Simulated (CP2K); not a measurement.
# GFN1-xTB run of C2H3BO (SMILES BC1=CO1)

Aim: the vertical singlet–triplet gap of C2H3BO at GFN1-xTB, from 2 runs. 

The results are computed with CP2K 2026.2.

3 further runs of the same task are left out: 1 that didn't finish, 2 set aside as unsound or not needed.

## (1) The system as given

C2H3BO has 7 atoms, charge 0, and is taken as a singlet. As SMILES, `BC1=CO1`. The coordinates come from a GFN2-xTB relaxation.

Bond lengths: B1–C2 1.460 Å, C2–C3 1.312 Å, C3–O4 1.296 Å, B1–H5 1.165 Å, B1–H6 1.169 Å, C3–H7 1.072 Å. Angles: B1–C2–C3 178.5°, C2–C3–O4 81.5°, C2–B1–H5 122.5°, C2–B1–H6 115.3°, C2–C3–H7 148.1°, O4–C3–H7 130.5°, H5–B1–H6 122.3°. A long bond or contact: C2–O4 1.702 Å.

## (2) Energy and forces at GFN1-xTB

The input, run.inp:

```
&GLOBAL
  PROJECT run
  RUN_TYPE ENERGY_FORCE
  PRINT_LEVEL MEDIUM
&END GLOBAL
&FORCE_EVAL
  METHOD QUICKSTEP
  &DFT
    CHARGE 0
    MULTIPLICITY 1
    &QS
      METHOD XTB
      EPS_DEFAULT 1.0E-10
      &XTB
        GFN_TYPE 1
        CHECK_ATOMIC_CHARGES F
      &END XTB
    &END QS
    &POISSON
      PERIODIC NONE
      POISSON_SOLVER ANALYTIC
    &END POISSON
    &SCF
      SCF_GUESS ATOMIC
      EPS_SCF 1.0E-06
      MAX_SCF 50
      &OT ON
        MINIMIZER DIIS
        PRECONDITIONER FULL_ALL
      &END OT
      &OUTER_SCF
        EPS_SCF 1.0E-06
        MAX_SCF 5
      &END OUTER_SCF
    &END SCF
    &PRINT
      &MOMENTS
        PERIODIC F
        REFERENCE COM
        MAX_MOMENT 1
      &END MOMENTS
      &MO_CUBES
        NLUMO 1
        NHOMO -1
        WRITE_CUBE F
      &END MO_CUBES
      &HIRSHFELD OFF
      &END HIRSHFELD
    &END PRINT
  &END DFT
  &SUBSYS
    &CELL
      ABC [angstrom] 11.8 11.7 10.1
      PERIODIC NONE
    &END CELL
    &COORD
      B     -0.941380     0.867190    -0.406350
      C      0.121240    -0.013330     0.068730
      C      1.089630    -0.779050     0.513850
      O      0.394120    -1.685130    -0.097670
      H     -1.840300     0.478890    -1.037470
      H     -0.829380     1.990820    -0.105760
      H      2.006070    -0.859380     1.064670
    &END COORD
    &TOPOLOGY
      &CENTER_COORDINATES
      &END CENTER_COORDINATES
    &END TOPOLOGY
  &END SUBSYS
  &PRINT
    &FORCES ON
    &END FORCES
  &END PRINT
&END FORCE_EVAL
```

On the command line:

```console
$ OMP_NUM_THREADS=1 cp2k.psmp -i run.inp > run.out 2>&1
```

The log of the run:

```text
CP2K| version string:                                       CP2K version 2026.2
[...]
 GLOBAL| Method name                                                        CP2K
[...]
 GLOBAL| Run type                                                   ENERGY_FORCE
[...]
                             - Atoms:                                          7
[...]
                             - Spherical basis functions:                     22
[...]
 Number of electrons:                                                         20
[...]
     1 OT DIIS     0.15E+00    0.0     0.19156117       -11.6024818308 -1.16E+01
[...]
    17 OT DIIS     0.15E+00    0.0     0.00000026       -11.7904179548 -2.07E-11
  *** SCF run converged in    17 steps ***
[...]
 TB_DIPOLE| Moment [Debye]          1.55000197       1.90371537       1.33790772
 TB_DIPOLE| Derivative [a.u.]       0.00000000       0.00000000       0.00000000
[...]
 ENERGY| Total FORCE_EVAL ( QS ) energy [hartree]            -11.790417954781772
 FORCES| Atomic forces [hartree/bohr]
 FORCES|   Atom     x               y               z               |f|
 FORCES|      1  9.54610049E-03 -1.02616750E-02  3.96052942E-03   1.45641959E-02
 FORCES|      2 -9.94768584E-03  6.93485724E-03 -4.67497915E-03   1.29963121E-02
 FORCES|      3 -2.55026358E-03 -6.99887140E-03 -2.92187417E-03   8.00158696E-03
 FORCES|      4  3.65202685E-03  6.98054072E-03  3.57466546E-03   8.65121275E-03
 FORCES|      5 -4.66627436E-03 -1.34792881E-03 -3.19711390E-03   5.81485733E-03
 FORCES|      6  3.22364349E-04  6.34883823E-03  1.37347109E-03   6.50369806E-03
 FORCES|      7  3.64373210E-03 -1.65576101E-03  1.88530125E-03   4.42410318E-03
 FORCES| Sum    -2.37223435E-16  2.55871713E-16 -1.40946282E-17
 FORCES| Total atomic force                                       3.49204740E-16
[...]
```

It took 0.46 s on 1 thread of Arm Neoverse V1, shared host.

## (3) The triplet, same level

The input, job.inp:

```
&GLOBAL
  PROJECT_NAME job
  RUN_TYPE ENERGY_FORCE
  PRINT_LEVEL MEDIUM
&END
&FORCE_EVAL
  METHOD Quickstep
  &DFT
    CHARGE 0
    MULTIPLICITY 3
    UKS T
    ! Quickstep
    &QS
      METHOD XTB
      EPS_DEFAULT 1.0E-10
      &XTB
        GFN_TYPE 1
        CHECK_ATOMIC_CHARGES F
      &END
    &END
    &POISSON
      PERIODIC NONE
      POISSON_SOLVER ANALYTIC
    &END
    ! SCF settings
    &SCF
      SCF_GUESS ATOMIC
      EPS_SCF 1.0E-06
      MAX_SCF 150
      ADDED_MOS 2
      &DIAGONALIZATION
        ALGORITHM STANDARD
      &END
      &MIXING
        METHOD BROYDEN_MIXING
        ALPHA 0.2
        NBUFFER 8
      &END
    &END
    ! extra output
    &PRINT
      &MOMENTS
        PERIODIC F
        REFERENCE COM
        MAX_MOMENT 1
      &END
      &MO ON
        ENERGIES T
        OCCUPATION_NUMBERS T
        NDIGITS 6
        &EACH
          QS_SCF 0
        &END
        ADD_LAST NUMERIC
      &END
      &HIRSHFELD OFF
      &END
    &END
  &END
  ! atoms, cell and kinds
  &SUBSYS
    ! box in angstrom
    &CELL
      ABC [angstrom] 11.8 11.7 10.1
      PERIODIC NONE
    &END
    &COORD
      B     -0.941380     0.867190    -0.406350
      C      0.121240    -0.013330     0.068730
      C      1.089630    -0.779050     0.513850
      O      0.394120    -1.685130    -0.097670
      H     -1.840300     0.478890    -1.037470
      H     -0.829380     1.990820    -0.105760
      H      2.006070    -0.859380     1.064670
    &END
    &TOPOLOGY
      &CENTER_COORDINATES
      &END
    &END
  &END
  ! extra output
  &PRINT
    &FORCES ON
    &END
  &END
&END
```

On the command line:

```console
$ OMP_NUM_THREADS=1 cp2k.psmp -i job.inp > job.out 2>&1
```

The log of the run:

```text
CP2K| version string:                                       CP2K version 2026.2
[...]
 GLOBAL| Method name                                                        CP2K
[...]
 GLOBAL| Run type                                                   ENERGY_FORCE
[...]
                             - Atoms:                                          7
[...]
                             - Spherical basis functions:                     22
[...]
 Number of electrons:                                                         11
[...]
     1 NoMix/Diag. 0.20E+00    0.0     0.72612291       -11.4520247282 -1.15E+01
[...]
    48 Broy./Diag. 0.20E+00    0.0     0.00000072       -11.6696229325 -7.66E-07
  *** SCF run converged in    48 steps ***
[...]
 TB_DIPOLE| Moment [Debye]          1.37040270       1.59627645       1.16339705
 TB_DIPOLE| Derivative [a.u.]       0.00000000       0.00000000       0.00000000
[...]
 ENERGY| Total FORCE_EVAL ( QS ) energy [hartree]            -11.669623195545880
 FORCES| Atomic forces [hartree/bohr]
 FORCES|   Atom     x               y               z               |f|
 FORCES|      1 -3.91754488E-03 -2.60885025E-03 -2.87136762E-03   5.51343899E-03
 FORCES|      2 -5.27781582E-02 -5.47734730E-03 -3.37068209E-02   6.28624298E-02
 FORCES|      3  1.01879224E-01 -1.49206117E-02  5.97371546E-02   1.19040030E-01
 FORCES|      4 -4.33399134E-02  1.96208570E-02 -2.26521033E-02   5.26919719E-02
 FORCES|      5 -4.33654043E-03 -1.45950808E-03 -3.13024772E-03   5.54384321E-03
 FORCES|      6  1.31726813E-03  5.34910000E-03  1.99049829E-03   5.85748662E-03
 FORCES|      7  1.17566436E-03 -5.03639640E-04  6.32886666E-04   1.42701966E-03
 FORCES| Sum     2.43728648E-16  2.20309881E-16  4.53196508E-17
 FORCES| Total atomic force                                       3.31653386E-16
[...]
```

Wall time 0.42 s (1 thread of Arm Neoverse V1, shared host).

## (4) Summary of results

Level: GFN1-xTB.

| quantity | value |
| --- | --- |
| singlet: total energy | -11.79042 Eh |
| singlet: dipole moment (from atomic charges alone) | 2.80 D |
| singlet: HOMO energy | -11.68 eV |
| singlet: dispersion energy | -3.94 kJ/mol |
| singlet: largest force on an atom | 0.749 eV/Å |
| triplet: total energy | -11.66962 Eh |
| triplet: dipole moment (from atomic charges alone) | 2.40 D |
| triplet: HOMO energy (highest over α and β) | -8.58 eV |
| triplet: dispersion energy | -3.94 kJ/mol |
| triplet: largest force on an atom | 6.121 eV/Å |
| vertical energy of the triplet above the singlet | 3.287 eV |

The method runs without spin polarisation, so open shells lack the exchange term that lowers high spin: such gaps come out too high and can have the wrong sign. The largest force (singlet) is 0.75 eV/Å: the shape isn't a stationary point for this species at this level. At this shape the triplet lies 3.29 eV (76 kcal/mol) above the singlet. The dipole (singlet) comes from point charges on the atoms alone, without atomic dipoles, so it is partial. The dipole (triplet) comes from point charges on the atoms alone, without atomic dipoles, so it is partial.
